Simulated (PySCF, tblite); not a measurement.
# AsH₂LiS₂+ (doublet), an adsorbate on a surface model (AsS unit): infrared bands, interaction energy and EPR parameters, part 3 of 3

tblite 0.8.0 and PySCF 2.14.0. Atoms count from 0, parts from 1. Earlier steps stand in the parts before.

## Step 9: Interaction energy: PBE0-D4/6-31G

Job settings and geometry (Å):

```
{"job": {"kind": "inter", "xc": "PBE0", "basis": "6-31G", "disp": "d4", "scf": {"aux": "def2-universal-jfit", "guess": "1e", "max_cycle": 71}}, "charge": 1, "multiplicity": 2, "parts": [{"atoms": "0-4", "charge": 0, "multiplicity": 2}, {"atoms": "5-5", "charge": 1, "multiplicity": 1}]}
S     -0.832080     1.056440    -0.066393
As     0.966427    -0.258008     0.023187
S     -0.308682    -2.068495     0.253345
H     -0.428647     2.089017     0.665198
H      0.347802    -2.943221    -0.499501
Li    -2.471664    -0.809977     0.229597
```

Level: PBE0-D4/6-31G interaction energy, counterpoise and uncorrected, gas phase.

Log:

```text
part 1, own basis, geometry of the cluster
final grid: 47312 points
cycle   1  E = -2729.3580677540  dE =  2.005e+02  |g| = 5.821e+00  |ddm| = 4.570e+01
cycle   2  E = -2929.0809659269  dE = -1.997e+02  |g| = 2.348e+00  |ddm| = 4.609e+01
cycle   3  E = -2918.3702433375  dE =  1.071e+01  |g| = 1.097e+01  |ddm| = 2.129e+01
cycle   4  E = -2920.7060802273  dE = -2.336e+00  |g| = 9.563e+00  |ddm| = 6.900e-01
cycle   5  E = -2923.3677918401  dE = -2.662e+00  |g| = 7.858e+00  |ddm| = 1.074e+00
cycle   6  E = -3020.6159101200  dE = -9.725e+01  |g| = 1.585e+00  |ddm| = 1.583e+01
cycle   7  E = -2943.7122346915  dE =  7.690e+01  |g| = 8.804e+00  |ddm| = 1.897e+01
cycle   8  E = -2940.0955461909  dE =  3.617e+00  |g| = 8.493e+00  |ddm| = 7.170e+00
cycle   9  E = -2938.9255684012  dE =  1.170e+00  |g| = 8.523e+00  |ddm| = 2.428e+00
cycle  10  E = -2934.1821775368  dE =  4.743e+00  |g| = 8.968e+00  |ddm| = 4.487e+00
cycle  11  E = -3015.4961337338  dE = -8.131e+01  |g| = 2.449e+00  |ddm| = 2.152e+01
cycle  12  E = -3025.0797144761  dE = -9.584e+00  |g| = 8.610e-01  |ddm| = 1.236e+01
cycle  13  E = -3025.3988550350  dE = -3.191e-01  |g| = 4.618e-01  |ddm| = 1.711e+00
cycle  14  E = -3025.5064116808  dE = -1.076e-01  |g| = 3.299e-01  |ddm| = 1.135e+00
cycle  15  E = -3025.5871688933  dE = -8.076e-02  |g| = 1.050e-01  |ddm| = 6.453e-01
cycle  16  E = -3025.5935186896  dE = -6.350e-03  |g| = 2.375e-02  |ddm| = 1.546e-01
cycle  17  E = -3025.5942178318  dE = -6.991e-04  |g| = 4.531e-03  |ddm| = 6.986e-02
cycle  18  E = -3025.5942718398  dE = -5.401e-05  |g| = 2.177e-03  |ddm| = 2.065e-02
cycle  19  E = -3025.5942787238  dE = -6.884e-06  |g| = 5.414e-04  |ddm| = 8.001e-03
cycle  20  E = -3025.5942791729  dE = -4.491e-07  |g| = 1.394e-04  |ddm| = 2.139e-03
cycle  21  E = -3025.5942792258  dE = -5.294e-08  |g| = 4.184e-05  |ddm| = 7.727e-04
cycle  22  E = -3025.5942792317  dE = -5.814e-09  |g| = 1.293e-05  |ddm| = 3.190e-04
cycle  23  E = -3025.5942792320  dE = -3.292e-10  |g| = 3.493e-06  |ddm| = 7.011e-05
converged SCF energy = -3025.5942792320

part 2, own basis, geometry of the cluster
final grid: 10848 points
cycle   1  E = -7.2611254424  dE = -1.084e-02  |g| = 6.066e-03  |ddm| = 2.430e-01
cycle   2  E = -7.2611339681  dE = -8.526e-06  |g| = 1.441e-04  |ddm| = 7.643e-03
cycle   3  E = -7.2611339729  dE = -4.782e-09  |g| = 3.127e-07  |ddm| = 1.978e-04
cycle   4  E = -7.2611339729  dE = -2.487e-14  |g| = 1.173e-09  |ddm| = 4.927e-07
converged SCF energy = -7.2611339729

part 1, own basis, relaxed alone
final grid: 47312 points
cycle   1  E = -2729.4714573409  dE =  2.007e+02  |g| = 5.841e+00  |ddm| = 5.190e+01
cycle   2  E = -2929.3242355722  dE = -1.999e+02  |g| = 2.358e+00  |ddm| = 5.223e+01
cycle   3  E = -2918.5090539230  dE =  1.082e+01  |g| = 1.080e+01  |ddm| = 2.102e+01
cycle   4  E = -2920.8222628499  dE = -2.313e+00  |g| = 9.436e+00  |ddm| = 7.489e-01
cycle   5  E = -2925.6675351366  dE = -4.845e+00  |g| = 6.745e+00  |ddm| = 3.950e+00
cycle   6  E = -2927.3674660588  dE = -1.700e+00  |g| = 6.450e+00  |ddm| = 2.440e+00
cycle   7  E = -3015.9565380230  dE = -8.859e+01  |g| = 2.954e+00  |ddm| = 1.422e+01
cycle   8  E = -3016.2159443579  dE = -2.594e-01  |g| = 3.641e+00  |ddm| = 2.266e+00
cycle   9  E = -3016.6958907787  dE = -4.799e-01  |g| = 3.855e+00  |ddm| = 1.764e+00
cycle  10  E = -2934.2702535166  dE =  8.243e+01  |g| = 8.013e+00  |ddm| = 1.420e+01
cycle  11  E = -3004.4114355029  dE = -7.014e+01  |g| = 5.312e+00  |ddm| = 3.946e+01
cycle  12  E = -3021.5485943590  dE = -1.714e+01  |g| = 2.440e+00  |ddm| = 3.731e+01
cycle  13  E = -3025.4171386083  dE = -3.869e+00  |g| = 8.248e-01  |ddm| = 5.457e+00
cycle  14  E = -3025.5317513737  dE = -1.146e-01  |g| = 2.979e-01  |ddm| = 5.961e-01
cycle  15  E = -3025.5793533080  dE = -4.760e-02  |g| = 1.880e-01  |ddm| = 4.814e-01
cycle  16  E = -3025.5892448780  dE = -9.892e-03  |g| = 6.799e-02  |ddm| = 2.756e-01
cycle  17  E = -3025.5915473793  dE = -2.303e-03  |g| = 1.742e-02  |ddm| = 1.101e-01
cycle  18  E = -3025.5918327364  dE = -2.854e-04  |g| = 3.200e-03  |ddm| = 3.510e-02
cycle  19  E = -3025.5918408693  dE = -8.133e-06  |g| = 7.069e-04  |ddm| = 8.168e-03
cycle  20  E = -3025.5918414489  dE = -5.796e-07  |g| = 1.912e-04  |ddm| = 2.090e-03
cycle  21  E = -3025.5918415067  dE = -5.774e-08  |g| = 3.225e-05  |ddm| = 7.645e-04
cycle  22  E = -3025.5918415087  dE = -2.002e-09  |g| = 7.191e-06  |ddm| = 1.576e-04
cycle  23  E = -3025.5918415088  dE = -1.210e-10  |g| = 2.392e-06  |ddm| = 3.148e-05
converged SCF energy = -3025.5918415088

part 2, own basis, relaxed alone: E = -7.2611339729 (as before)

cluster
final grid: 58160 points
cycle   1  E = -2725.3212792246  dE =  2.044e+02  |g| = 6.290e+00  |ddm| = 3.396e+01
cycle   2  E = -2926.0256628948  dE = -2.007e+02  |g| = 2.343e+00  |ddm| = 3.697e+01
cycle   3  E = -2790.7215069739  dE =  1.353e+02  |g| = 8.246e+00  |ddm| = 2.994e+01
cycle   4  E = -2791.5331437477  dE = -8.116e-01  |g| = 7.773e+00  |ddm| = 1.901e+00
cycle   5  E = -2925.8307743159  dE = -1.343e+02  |g| = 9.970e+00  |ddm| = 1.482e+01
cycle   6  E = -2926.7446237269  dE = -9.138e-01  |g| = 9.379e+00  |ddm| = 4.549e-01
cycle   7  E = -2929.5842467454  dE = -2.840e+00  |g| = 7.558e+00  |ddm| = 1.477e+00
cycle   8  E = -3028.2377232423  dE = -9.865e+01  |g| = 1.498e+00  |ddm| = 1.124e+01
cycle   9  E = -2929.1952510365  dE =  9.904e+01  |g| = 8.525e+00  |ddm| = 1.541e+01
cycle  10  E = -2929.6183355059  dE = -4.231e-01  |g| = 9.220e+00  |ddm| = 1.072e+01
cycle  11  E = -3028.2405119635  dE = -9.862e+01  |g| = 2.934e+00  |ddm| = 1.628e+01
cycle  12  E = -3032.0554694724  dE = -3.815e+00  |g| = 1.121e+00  |ddm| = 6.403e+00
cycle  13  E = -3032.2874487275  dE = -2.320e-01  |g| = 8.005e-01  |ddm| = 1.665e+00
cycle  14  E = -3032.8737632232  dE = -5.863e-01  |g| = 2.154e-01  |ddm| = 1.380e+00
cycle  15  E = -3032.9205826793  dE = -4.682e-02  |g| = 5.925e-02  |ddm| = 5.428e-01
cycle  16  E = -3032.9233652047  dE = -2.783e-03  |g| = 2.248e-02  |ddm| = 1.368e-01
cycle  17  E = -3032.9238944280  dE = -5.292e-04  |g| = 5.285e-03  |ddm| = 5.500e-02
cycle  18  E = -3032.9239522083  dE = -5.778e-05  |g| = 1.242e-03  |ddm| = 2.189e-02
cycle  19  E = -3032.9239563771  dE = -4.169e-06  |g| = 3.315e-04  |ddm| = 6.167e-03
cycle  20  E = -3032.9239566450  dE = -2.680e-07  |g| = 1.071e-04  |ddm| = 1.627e-03
cycle  21  E = -3032.9239566811  dE = -3.608e-08  |g| = 3.223e-05  |ddm| = 7.417e-04
cycle  22  E = -3032.9239566838  dE = -2.711e-09  |g| = 1.142e-05  |ddm| = 2.219e-04
cycle  23  E = -3032.9239566840  dE = -1.673e-10  |g| = 7.826e-06  |ddm| = 4.975e-05
converged SCF energy = -3032.9239566840

part 1 in the basis of the cluster
final grid: 58160 points
cycle   1  E = -3025.6098542644  dE = -2.954e-03  |g| = 3.644e-03  |ddm| = 2.601e-01
cycle   2  E = -3025.6098647825  dE = -1.052e-05  |g| = 2.285e-03  |ddm| = 1.787e-02
cycle   3  E = -3025.6098671353  dE = -2.353e-06  |g| = 1.162e-03  |ddm| = 5.778e-03
cycle   4  E = -3025.6098681411  dE = -1.006e-06  |g| = 4.615e-04  |ddm| = 2.604e-03
cycle   5  E = -3025.6098682350  dE = -9.391e-08  |g| = 2.806e-05  |ddm| = 6.576e-04
cycle   6  E = -3025.6098682358  dE = -8.163e-10  |g| = 7.897e-06  |ddm| = 7.630e-05
converged SCF energy = -3025.6098682358

part 2 in the basis of the cluster
final grid: 58160 points
cycle   1  E = -7.2611795216  dE = -4.557e-05  |g| = 3.606e-04  |ddm| = 3.613e-02
cycle   2  E = -7.2611795465  dE = -2.490e-08  |g| = 9.247e-06  |ddm| = 8.575e-04
cycle   3  E = -7.2611795465  dE = -1.655e-11  |g| = 3.968e-08  |ddm| = 2.251e-05
converged SCF energy = -7.2611795465

Interaction energy (kcal/mol)
  counterpoise      -33.780
  uncorrected       -35.672
  dispersion part    -0.580
  deformation        -1.499
  binding           -35.279

Decomposition of the uncorrected value (kcal/mol)
  electrostatic     -25.477
  Pauli               8.901
  orbital           -18.515
  dispersion         -0.580

Charge of each part in the cluster: 0.019 0.981
```

Wall time 19 s (1 thread of Intel Xeon Platinum 8259CL at 2.50GHz, shared host); peak memory 0.33 GiB.

The run ended normally, but its values are not to be used for the molecule: the fitting basis def2-universal-jfit is not made for Coulomb and exchange fitting here.

## Step 10: Interaction energy: minimum 2 of the search, PBE0-D3(BJ)/def2-TZVPD

Job settings and geometry (Å):

```
{"job": {"kind": "inter", "xc": "PBE0", "basis": "def2-TZVPD", "disp": "d3bj"}, "charge": 1, "multiplicity": 2, "parts": [{"atoms": "0-4", "charge": 0, "multiplicity": 2}, {"atoms": "5-5", "charge": 1, "multiplicity": 1}]}
S     -0.138249     1.384356    -0.503216
As     0.381989     0.058885     1.179075
S     -0.508202    -1.822879     0.462022
H      0.736221     2.341616    -0.193919
H     -0.413878    -1.582104    -0.847217
Li    -1.399498     0.209749     3.140971
```

With the program's defaults for keys left out, this is: PBE0-D3(BJ)/def2-TZVPD interaction energy, counterpoise and uncorrected, gas phase.

Log:

```text
part 1, own basis, geometry of the cluster
coarse grid: 24912 points
cycle   1  E = -3032.9346612819  dE = -5.295e-01  |g| = 3.132e-01  |ddm| = 1.413e+00
cycle   2  E = -3032.9239889307  dE =  1.067e-02  |g| = 3.529e-01  |ddm| = 4.280e-01
cycle   3  E = -3032.9584041882  dE = -3.442e-02  |g| = 5.440e-02  |ddm| = 2.767e-01
cycle   4  E = -3032.9601587499  dE = -1.755e-03  |g| = 1.638e-02  |ddm| = 7.147e-02
cycle   5  E = -3032.9603740496  dE = -2.153e-04  |g| = 4.185e-03  |ddm| = 1.918e-02
cycle   6  E = -3032.9603883499  dE = -1.430e-05  |g| = 2.249e-03  |ddm| = 7.276e-03
cycle   7  E = -3032.9603919475  dE = -3.598e-06  |g| = 6.140e-04  |ddm| = 2.951e-03
final grid: 47312 points
cycle   8  E = -3032.9604274422  dE = -2.836e-09  |g| = 8.195e-04  |ddm| = 1.774e-03
cycle   9  E = -3032.9604269343  dE =  5.079e-07  |g| = 1.263e-03  |ddm| = 2.054e-03
cycle  10  E = -3032.9604278911  dE = -9.567e-07  |g| = 5.364e-05  |ddm| = 1.231e-03
cycle  11  E = -3032.9604278947  dE = -3.675e-09  |g| = 4.917e-05  |ddm| = 1.189e-04
cycle  12  E = -3032.9604278970  dE = -2.261e-09  |g| = 1.593e-05  |ddm| = 1.006e-04
cycle  13  E = -3032.9604278972  dE = -1.610e-10  |g| = 2.758e-06  |ddm| = 1.938e-05
converged SCF energy = -3032.9604278972

part 2, own basis, geometry of the cluster: E = -7.2623986708 (as before)

part 1, own basis, relaxed alone: E = -3032.9599528504 (as before)

part 2, own basis, relaxed alone: E = -7.2623986708 (as before)

cluster
final grid: 58160 points
cycle   1  E = -3040.2313048203  dE = -1.119e-02  |g| = 1.836e-01  |ddm| = 6.387e-01
cycle   2  E = -3040.2087145413  dE =  2.259e-02  |g| = 2.662e-01  |ddm| = 4.575e-01
cycle   3  E = -3040.2551458060  dE = -4.643e-02  |g| = 3.632e-02  |ddm| = 2.692e-01
cycle   4  E = -3040.2557130405  dE = -5.672e-04  |g| = 7.740e-03  |ddm| = 3.572e-02
cycle   5  E = -3040.2557605911  dE = -4.755e-05  |g| = 2.753e-03  |ddm| = 1.179e-02
cycle   6  E = -3040.2557697911  dE = -9.200e-06  |g| = 1.224e-03  |ddm| = 6.545e-03
cycle   7  E = -3040.2557714558  dE = -1.665e-06  |g| = 8.418e-04  |ddm| = 3.108e-03
cycle   8  E = -3040.2557721295  dE = -6.737e-07  |g| = 2.048e-04  |ddm| = 1.657e-03
cycle   9  E = -3040.2557721692  dE = -3.973e-08  |g| = 6.717e-05  |ddm| = 3.916e-04
cycle  10  E = -3040.2557721758  dE = -6.613e-09  |g| = 1.536e-05  |ddm| = 1.995e-04
cycle  11  E = -3040.2557721762  dE = -3.492e-10  |g| = 6.654e-06  |ddm| = 4.302e-05
converged SCF energy = -3040.2557721762

part 1 in the basis of the cluster
final grid: 58160 points
cycle   1  E = -3032.9606201907  dE = -1.939e-04  |g| = 6.992e-04  |ddm| = 1.633e-01
cycle   2  E = -3032.9606213037  dE = -1.113e-06  |g| = 1.629e-04  |ddm| = 8.824e-03
cycle   3  E = -3032.9606213226  dE = -1.892e-08  |g| = 1.308e-04  |ddm| = 7.099e-04
cycle   4  E = -3032.9606213271  dE = -4.559e-09  |g| = 1.375e-05  |ddm| = 1.152e-04
cycle   5  E = -3032.9606213273  dE = -1.428e-10  |g| = 1.058e-05  |ddm| = 3.043e-05
converged SCF energy = -3032.9606213273

part 2 in the basis of the cluster
final grid: 58160 points
cycle   1  E = -7.2624117341  dE = -1.311e-05  |g| = 1.649e-04  |ddm| = 2.407e-02
cycle   2  E = -7.2624117389  dE = -4.802e-09  |g| = 5.636e-06  |ddm| = 4.160e-04
cycle   3  E = -7.2624117389  dE = -4.029e-12  |g| = 3.956e-07  |ddm| = 9.458e-06
converged SCF energy = -7.2624117389

Interaction energy (kcal/mol)
  counterpoise      -21.692
  uncorrected       -21.823
  dispersion part    -1.148
  deformation        -0.281
  binding           -21.974

Decomposition of the uncorrected value (kcal/mol)
  electrostatic      -3.681
  Pauli               5.384
  orbital           -22.377
  dispersion         -1.148

Charge of each part in the cluster: 0.030 0.970
```

Run time: 36 s. Hardware: 1 thread of Intel Xeon Platinum 8259CL at 2.50GHz, shared host; peak memory 0.58 GiB.

Counterpoise interaction energy: -21.69 kcal/mol.

## Step 11: Comparing the runs

Energies in kcal/mol, with wall time:

| run | counterpoise | BSSE | electrostatic | Pauli | orbital | dispersion | time |
| --- | --- | --- | --- | --- | --- | --- | --- |
| PBE0-D3(BJ)/def2-TZVPD | -33.66 | 0.07 | -13.14 | 8.08 | -27.20 | -1.46 | 52 s |
| LDA/aug-pcseg-1 | -32.85 | 0.27 | -12.66 | 7.69 | -28.15 | – | 21 s |
| r2SCAN/cc-pVTZ | -30.86 | 0.48 | -13.87 | 9.10 | -26.58 | – | 86 s |
| minimum 2 of the search, PBE0-D3(BJ)/def2-TZVPD | -21.69 | 0.13 | -3.68 | 5.38 | -22.38 | -1.15 | 36 s |

## Step 12: Side by side: EPR parameters

g, ⟨S²⟩ and isotropic hyperfine couplings (MHz), with basis size and wall time:

| run | g(iso) | ⟨S²⟩ | 75As As1 | 1H H3 (mean) | 33S S0 (mean) | 7Li Li5 | functions | time |
| --- | --- | --- | --- | --- | --- | --- | --- | --- |
| B3LYP/def2-TZVP-core+pcH-1 | 2.02020 | 0.753 | -56.5 | 16.8 | 7.5 | -1.2 | 199 | 2.1 min |
| HF/def2-TZVP-core+pcH-1 | 2.01699 | 0.767 | 196.1 | 15.8 | 9.1 | -0.9 | 199 | 1.9 min |

## Step 13: Results

This closing draws on all 3 parts.

| quantity | value |
| --- | --- |
| binding energy (GFN2-xTB) | -32.33 kcal/mol (rough: tight binding is poor for bare ions) |
| strongest single infrared mode (GFN2-xTB) | 249 cm⁻¹ |
| interaction energy, counterpoise (PBE0-D3(BJ)/def2-TZVPD) | -33.66 kcal/mol |
| superposition error | 0.07 kcal/mol |
| binding energy (with deformation) | -33.47 kcal/mol |
| ΔG of binding, 298 K, 1 atm (xTB thermal terms) | -25.5 kcal/mol |
| g(iso) (B3LYP) | 2.02020 |
| ⟨S²⟩ | 0.753 (exact 0.75) |
| largest a(iso) (averaged by class) | 75As on As1, -56.5 MHz |
| range of the interaction energy over the runs of this table | -33.66 to -21.69 kcal/mol |
| runs | 9, of which 0 failed and 1 ended on unsound input |

What this shows: On relaxing, metal atoms bound new neighbours (S0–Li5). At its xTB geometry the search ends with the contact S0···Li5 (bond, 2.50 Å); 4 starts can't prove it the lowest minimum. Further contacts there: S2···Li5 (bond, 2.50 Å). No mode is imaginary at GFN2-xTB; the softest lies at 70 cm⁻¹. The attractive terms split as orbital 65 %, electrostatic 31 %, dispersion 4 %, against 8.08 kcal/mol of Pauli repulsion. With harmonic xTB thermal terms the free energy of binding in the gas phase is about -25.5 kcal/mol; soft modes make that rough. The geometry is that of tight binding, not a minimum at this level, so the binding values are rough. The interaction energy runs from -33.66 (PBE0-D3(BJ)/def2-TZVPD) to -21.69 kcal/mol (minimum 2 of the search, PBE0-D3(BJ)/def2-TZVPD). Some runs hold a dispersion term and some don't. The coupling of 75As on As1 runs from -56.5 (B3LYP/def2-TZVP-core+pcH-1) to 196.1 MHz (HF/def2-TZVP-core+pcH-1). Hyperfine couplings of heavy atoms lack relativity and are rough.
